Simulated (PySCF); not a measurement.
**C₄H₄F₂O: a tour of settings**

Which settings matter for C₄H₄F₂O (`C=CC(=O)C(F)F`), and how do bad ones show?

Computed with PySCF 2.14.0, with density-fitted response routines of our own, on a single molecule in the gas phase. Atoms count from 0, in the outputs and in this text.

### Step 1. The starting structure

11 atoms, charge 0, multiplicity 1; geometry from: GFN2-xTB.

Bonds of the start (Å): C0–C1 1.33, C1–C2 1.47, C2–O3 1.20, C2–C4 1.55, C4–F5 1.36, C4–F6 1.35, C0–H7 1.08, C0–H8 1.08, C1–H9 1.08, C4–H10 1.10.

### Step 2. Nuclear shieldings: PBE0/pcSseg-1

What the job is given:

```
{"job": {"kind": "nmr", "xc": "PBE0", "basis": "pcSseg-1"}, "charge": 0, "multiplicity": 1}
C     -1.980547     0.462677    -0.028595
C     -0.768753    -0.067395     0.113674
C      0.319471     0.292913    -0.799678
O      0.238463     1.045096    -1.737101
C      1.666503    -0.396236    -0.469654
F      1.525461    -1.742315    -0.534512
F      2.034788    -0.110862     0.802502
H     -2.173478     1.167008    -0.822455
H     -2.796599     0.216272     0.628236
H     -0.533812    -0.773613     0.896225
H      2.473927    -0.090874    -1.149953
```

Level: GIAO PBE0/pcSseg-1 NMR shielding, non-relativistic, gas phase.

Run with:

```console
OMP_NUM_THREADS=1 python probes_run.py task.json out
```

This one command runs all jobs of the session in turn.

What it wrote:

```text
coarse grid: 10088 points
cycle   1  E = -428.9695140501  dE =  1.082e+00  |g| = 9.893e-01  |ddm| = 2.988e+00
cycle   2  E = -428.4527840690  dE =  5.167e-01  |g| = 1.941e+00  |ddm| = 2.322e+00
cycle   3  E = -429.1369859852  dE = -6.842e-01  |g| = 2.353e-01  |ddm| = 1.838e+00
cycle   4  E = -429.1461690005  dE = -9.183e-03  |g| = 9.822e-02  |ddm| = 2.439e-01
cycle   5  E = -429.1477342143  dE = -1.565e-03  |g| = 1.544e-02  |ddm| = 7.795e-02
cycle   6  E = -429.1477838704  dE = -4.966e-05  |g| = 4.892e-03  |ddm| = 1.453e-02
cycle   7  E = -429.1477884006  dE = -4.530e-06  |g| = 1.351e-03  |ddm| = 4.555e-03
final grid: 100736 points
cycle   8  E = -429.2134259115  dE = -2.016e-05  |g| = 1.252e-02  |ddm| = 2.308e-02
cycle   9  E = -429.2133383440  dE =  8.757e-05  |g| = 2.505e-02  |ddm| = 2.736e-02
cycle  10  E = -429.2134556017  dE = -1.173e-04  |g| = 2.001e-03  |ddm| = 1.957e-02
cycle  11  E = -429.2134563735  dE = -7.718e-07  |g| = 3.072e-04  |ddm| = 1.484e-03
cycle  12  E = -429.2134563838  dE = -1.034e-08  |g| = 1.362e-04  |ddm| = 2.636e-04
cycle  13  E = -429.2134563870  dE = -3.147e-09  |g| = 2.721e-05  |ddm| = 1.048e-04
cycle  14  E = -429.2134563871  dE = -1.512e-10  |g| = 1.095e-05  |ddm| = 2.971e-05
converged SCF energy = -429.2134563871

GIAO shielding tensors (ppm)
atom      isotropic    diamagn.    paramagn.     s11        s22        s33       span
  0 C       41.698     253.307    -211.609    -82.399     27.674    179.820    262.219
  1 C       51.604     258.098    -206.494    -68.197     62.762    160.246    228.443
  2 C       -6.083     250.369    -256.452    -96.994    -12.011     90.756    187.749
  3 O     -290.463     399.532    -689.995   -850.188   -404.801    383.599   1233.787
  4 C       67.928     239.415    -171.487     54.545     64.698     84.542     29.997
  5 F      312.370     473.717    -161.347    211.049    343.323    382.738    171.688
  6 F      312.973     474.629    -161.656    212.497    344.765    381.657    169.160
  7 H       24.391      30.119      -5.728     21.270     23.792     28.110      6.840
  8 H       25.203      29.123      -3.920     22.354     25.101     28.156      5.802
  9 H       24.530      32.177      -7.647     20.263     23.574     29.752      9.489
 10 H       25.716      26.886      -1.169     23.100     24.593     29.456      6.356
```

It took 16 s on 1 thread of Arm Neoverse V1, shared host; peak memory 0.65 GiB.

Shifts follow as δ = σ(reference) − σ, with reference shieldings (ppm) from runs at the same level and on the same kind of geometry: 1H TMS 31.72, 13C TMS 186.9, 19F CFCl3 170.9, 17O H2O 336.1. The references are single molecules in the gas phase, so shifts against H2O, NH3, PH3, H3PO4 or CFCl3 are not on the usual liquid scales and can be off by tens of ppm. Atoms listed in one row are averaged.

| atoms | environment | σ (ppm) | δ (ppm) | δ scaled to CDCl3 |
| --- | --- | --- | --- | --- |
| C2 | ketone carbonyl carbon | -6.1 | 193.0 | 186.5 |
| C0 | β carbon of a C=C–C=O unit | 41.7 | 145.2 | 139.8 |
| C1 | α carbon of a C=C–C=O unit | 51.6 | 135.3 | 130.2 |
| C4 | sp3 CH bonded to 2 F, α to a carbonyl | 67.9 | 119.0 | 114.2 |
| H7 | hydrogen on a β carbon of a C=C–C=O unit | 24.39 | 7.33 | 7.01 |
| H9 | hydrogen on an α carbon of a C=C–C=O unit | 24.53 | 7.19 | 6.88 |
| H8 | hydrogen on a β carbon of a C=C–C=O unit | 25.20 | 6.51 | 6.25 |
| H10 | hydrogen on an sp3 CH bonded to 2 F, α to a carbonyl | 25.72 | 6.00 | 5.76 |
| O3 | ketone oxygen | -290.5 | 626.5 | – |
| F5, F6 | fluorine of a CF2 group | 312.7 | -141.7 | – |

The scaled column applies a straight-line fit of computed shieldings to shifts measured in CDCl3, and one for carbons that bear F (root-mean-square error 0.16 ppm for H, 1.9 ppm for C).

Charges from the same density, by scheme (e):

| atoms | Mulliken | IAO | Hirshfeld | ESP fit |
| --- | --- | --- | --- | --- |
| C0 | -0.06 | -0.22 | -0.04 | -0.24 |
| C1 | -0.26 | -0.21 | -0.06 | -0.27 |
| C2 | 0.20 | 0.34 | 0.14 | 0.48 |
| O3 | -0.34 | -0.39 | -0.21 | -0.44 |
| C4 | 0.52 | 0.40 | 0.14 | 0.26 |
| F5, F6 | -0.30 | -0.30 | -0.10 | -0.21 |

Mayer bond orders: C0–C1 1.91, C1–C2 0.95, C2–O3 2.00, C2–C4 0.95, C4–F5 0.94, C4–F6 0.95.

Orbitals, density, ELF and potential are computed afterwards from the orbital file.

Frontier orbitals at PBE0/pcSseg-1, with the share of their density that lies nearest to each atom:

| orbital | energy (eV) | lies on |
| --- | --- | --- |
| HOMO | -8.05 | O3 58 %; C1, C4 about 10 % each; C2 8 % |
| LUMO | -2.43 | C0, C2 about 25 % each; O3 21 %; C1 10 % |

ELF in a plane through or near 9 of the atoms.

Ten even steps from ' ' (0.00) to '@' (1.00):
```
                                                        
                                                        
                                                        
                                                        
                          --####++                      
                          %%@@@@@@--    ..::..          
                          %%@@@@@@==  ::%%@@@@--        
                          ##@@@@@@--..##@@@@@@%%        
                ::--::..  ::##==--**++%%@@@@@@@@..      
            ..::--::--**==++##++==%%::::@@@@@@**        
        ..##@@@@@@::++@@++..@@**++**::--##++..          
        ::@@@@@@@@%%**##::====::  --%%@@@@%%::          
        ..@@@@@@@@==  --**%%##::  ..@@@@@@@@++          
          ==@@@@**  ..**%%::####==  **@@@@@@==          
            ..::    ++%%@@==%%%%##    ##%%++            
                    ++%%%%%%%%##++                      
                    ..--------::..                      
                                                        
                                                        
                                                        
```
The map spans 10.9 Å across and 8.8 Å up, centred on the molecule. Atoms in the plane (x, y in Å): C0 (2.0, 0.0), C1 (0.8, 0.4), C2 (-0.3, -0.6), O3 (-0.2, -1.8), C4 (-1.7, 0.0), H7 (2.3, -1.0), H8 (2.9, 0.7), H9 (0.5, 1.4), H10 (-2.5, -0.8).

On the surface of density 0.002 e/bohr³ the electrostatic potential runs from -1.26 V near O3 to 1.25 V near H8.

### Step 3. Ultraviolet spectrum: PBE0/def2-SVPD

The job, as its differences from that of step 2:

```diff
@@ -1,2 +1,2 @@
-{"job": {"kind": "nmr", "xc": "PBE0", "basis": "pcSseg-1"}, "charge": 0, "multiplicity": 1}
+{"job": {"kind": "uv", "xc": "PBE0", "basis": "def2-SVPD", "nstates": 6, "ntriplets": 2}, "charge": 0, "multiplicity": 1}
 C     -1.980547     0.462677    -0.028595
```

Method: TDDFT PBE0/def2-SVPD, vertical, gas phase, core orbitals frozen in the response.

What it wrote:

```text
coarse grid: 10088 points
cycle   1  E = -428.7209008387  dE =  1.028e+00  |g| = 9.358e-01  |ddm| = 4.773e+00
cycle   2  E = -428.2095527446  dE =  5.113e-01  |g| = 1.882e+00  |ddm| = 2.899e+00
cycle   3  E = -428.8802763193  dE = -6.707e-01  |g| = 2.192e-01  |ddm| = 2.148e+00
cycle   4  E = -428.8885401216  dE = -8.264e-03  |g| = 9.392e-02  |ddm| = 3.293e-01
cycle   5  E = -428.8900863122  dE = -1.546e-03  |g| = 1.468e-02  |ddm| = 9.678e-02
cycle   6  E = -428.8901309312  dE = -4.462e-05  |g| = 4.975e-03  |ddm| = 2.598e-02
cycle   7  E = -428.8901358976  dE = -4.966e-06  |g| = 1.447e-03  |ddm| = 7.027e-03
final grid: 100736 points
cycle   8  E = -428.9559896055  dE = -1.649e-05  |g| = 1.183e-02  |ddm| = 1.073e-01
cycle   9  E = -428.9559087358  dE =  8.087e-05  |g| = 2.362e-02  |ddm| = 3.475e-02
cycle  10  E = -428.9560170704  dE = -1.083e-04  |g| = 1.977e-03  |ddm| = 2.350e-02
cycle  11  E = -428.9560178438  dE = -7.733e-07  |g| = 2.894e-04  |ddm| = 2.180e-03
cycle  12  E = -428.9560178548  dE = -1.107e-08  |g| = 1.176e-04  |ddm| = 3.784e-04
cycle  13  E = -428.9560178575  dE = -2.623e-09  |g| = 2.367e-05  |ddm| = 1.703e-04
cycle  14  E = -428.9560178576  dE = -1.231e-10  |g| = 1.052e-05  |ddm| = 6.095e-05
converged SCF energy = -428.9560178576

Static polarisability (au): isotropic 53.605, principal 38.986 52.857 68.972

Singlet excitations
state   eV       nm        f      main configurations
  1   3.5865    345.7   0.00017   H->L 0.98
  2   5.7477    215.7   0.25170   H-1->L 0.96
  3   6.7351    184.1   0.00004   H-2->L 0.84
  4   6.9949    177.2   0.00002   H-3->L 0.90
  5   7.2351    171.4   0.00009   H->L+1 0.90
  6   7.9004    156.9   0.02347   H->L+2 0.93

Triplet excitations (Tamm-Dancoff, eV): 3.0497 3.3678
```

Run time: 25 s. Hardware: 1 thread of Arm Neoverse V1, shared host; peak memory 0.74 GiB.

The orbitals next to the gap, with their largest atomic shares:

| orbital | eV | atoms |
| --- | --- | --- |
| HOMO−3 | -11.30 | C0 27 %, C1 20 %, H7 13 % |
| HOMO−2 | -10.88 | F6 22 %, F5 22 %, C4 16 % |
| HOMO−1 | -8.76 | C1 36 %, C0 34 %, O3 14 % |
| HOMO | -8.14 | O3 55 %, C2 13 %, C4 10 % |
| LUMO | -2.55 | C2 24 %, C0 24 %, O3 23 % |
| LUMO+1 | 0.76 | C1 25 %, C0 18 %, C2 15 % |
| LUMO+2 | 0.86 | C0 27 %, C1 15 %, H8 12 % |

With each of the 6 states as a Gaussian band of 0.4 eV half-width at 1/e, the curve within the window shown has maxima at 216 nm (ε 10,000), 157 nm (ε 950) L/(mol cm). Beyond the last state computed it falls off for lack of states. The curve at chosen wavelengths:

nm, ε (L/mol/cm) and a bar:
```
      151        541 ##
      162        632 ##
      172         49 
      183         19 
      193        618 ##
      204       5283 ################
      214      10086 ##############################
      225       7067 #####################
      235       2471 #######
      246        430 #
      256         59 
      267          5 
      277          0 
      288          0 
      298          1 
      309          2 
      319          4 
      330          6 
      340          7 
      351          7 
      361          6 
      372          5 
      382          3 
      393          2 
      403          1 
      414          1
```

Leading natural transition orbitals of singlet state 2: the hole lies on C0, C1 about 36 % each; O3 12 %; the particle on C2 34 %; O3 25 %; C0 14 %.

Leading natural transition orbitals of singlet state 1: the hole lies on O3 64 %; C1, C4 about 9 % each; C2 7 %; the particle on C2 33 %; O3 25 %; C0 18 %.

Further results of this job:

| property | computed |
| --- | --- |
| dipole moment (D) | 1.69 |
| polarisability (Å³) | 7.94 |
| HOMO–LUMO gap (eV) | 5.59 |
| −ε(HOMO) (eV) | 8.14 |

### Step 4. Shielding tensors: TPSS/def2-SVP

The job, as its differences from that of step 3:

```diff
@@ -1,2 +1,2 @@
-{"job": {"kind": "uv", "xc": "PBE0", "basis": "def2-SVPD", "nstates": 6, "ntriplets": 2}, "charge": 0, "multiplicity": 1}
+{"job": {"kind": "nmr", "xc": "TPSS", "basis": "def2-SVP", "pop": false, "gauge": [10, 10, 10], "scf": {"max_cycle": 53}}, "charge": 0, "multiplicity": 1}
 C     -1.980547     0.462677    -0.028595
```

Method: common gauge origin TPSS/def2-SVP NMR shielding, non-relativistic, gas phase.

What it wrote:

```text
final grid: 100736 points
cycle   1  E = -429.2202099166  dE =  9.296e-01  |g| = 1.066e+00  |ddm| = 3.677e+00
cycle   2  E = -428.1029905975  dE =  1.117e+00  |g| = 2.537e+00  |ddm| = 4.158e+00
cycle   3  E = -429.3939468112  dE = -1.291e+00  |g| = 4.007e-01  |ddm| = 3.588e+00
cycle   4  E = -429.4235318105  dE = -2.958e-02  |g| = 1.809e-01  |ddm| = 5.828e-01
cycle   5  E = -429.4293911056  dE = -5.859e-03  |g| = 4.980e-02  |ddm| = 2.125e-01
cycle   6  E = -429.4298923895  dE = -5.013e-04  |g| = 2.269e-02  |ddm| = 7.669e-02
cycle   7  E = -429.4300351923  dE = -1.428e-04  |g| = 5.530e-03  |ddm| = 2.435e-02
cycle   8  E = -429.4300423989  dE = -7.207e-06  |g| = 1.361e-03  |ddm| = 5.852e-03
cycle   9  E = -429.4300428947  dE = -4.958e-07  |g| = 3.121e-04  |ddm| = 2.026e-03
cycle  10  E = -429.4300429147  dE = -1.997e-08  |g| = 5.620e-05  |ddm| = 3.610e-04
cycle  11  E = -429.4300429154  dE = -6.617e-10  |g| = 2.227e-05  |ddm| = 8.813e-05
converged SCF energy = -429.4300429154

GIAO shielding tensors (ppm)
atom      isotropic    diamagn.    paramagn.     s11        s22        s33       span
  0 C       -9.950     -10.756       0.806   -192.859    -90.483    253.491    446.350
  1 C      110.074     365.366    -255.292    -39.469     79.963    289.728    329.197
  2 C       92.564     478.690    -386.127     -2.424     85.610    194.506    196.930
  3 O     -257.118     268.801    -525.919   -783.420   -393.637    405.703   1189.122
  4 C      161.898     601.094    -439.196     -6.561    119.907    372.349    378.910
  5 F      224.621    -147.970     372.591     39.992    171.910    461.961    421.969
  6 F      582.422    1564.220    -981.798    333.149    645.498    768.619    435.470
  7 H     -114.640    -354.444     239.804   -380.083   -239.237    275.398    655.481
  8 H     -122.815    -392.327     269.512   -405.382   -230.207    267.143    672.525
  9 H       79.928     175.079     -95.151   -269.243     61.688    447.339    716.583
 10 H      161.349     418.361    -257.012   -272.088    193.348    562.788    834.876
```

It took 12 s on 1 thread of Arm Neoverse V1, shared host; peak memory 0.49 GiB.

A normal end doesn't make this result sound: a common gauge origin replaces GIAOs, so the shieldings depend on where the origin lies. Its shieldings differ from those of step 2 (PBE0/pcSseg-1) by up to 269 ppm (F6).

(Continued in part 2 of 2.)
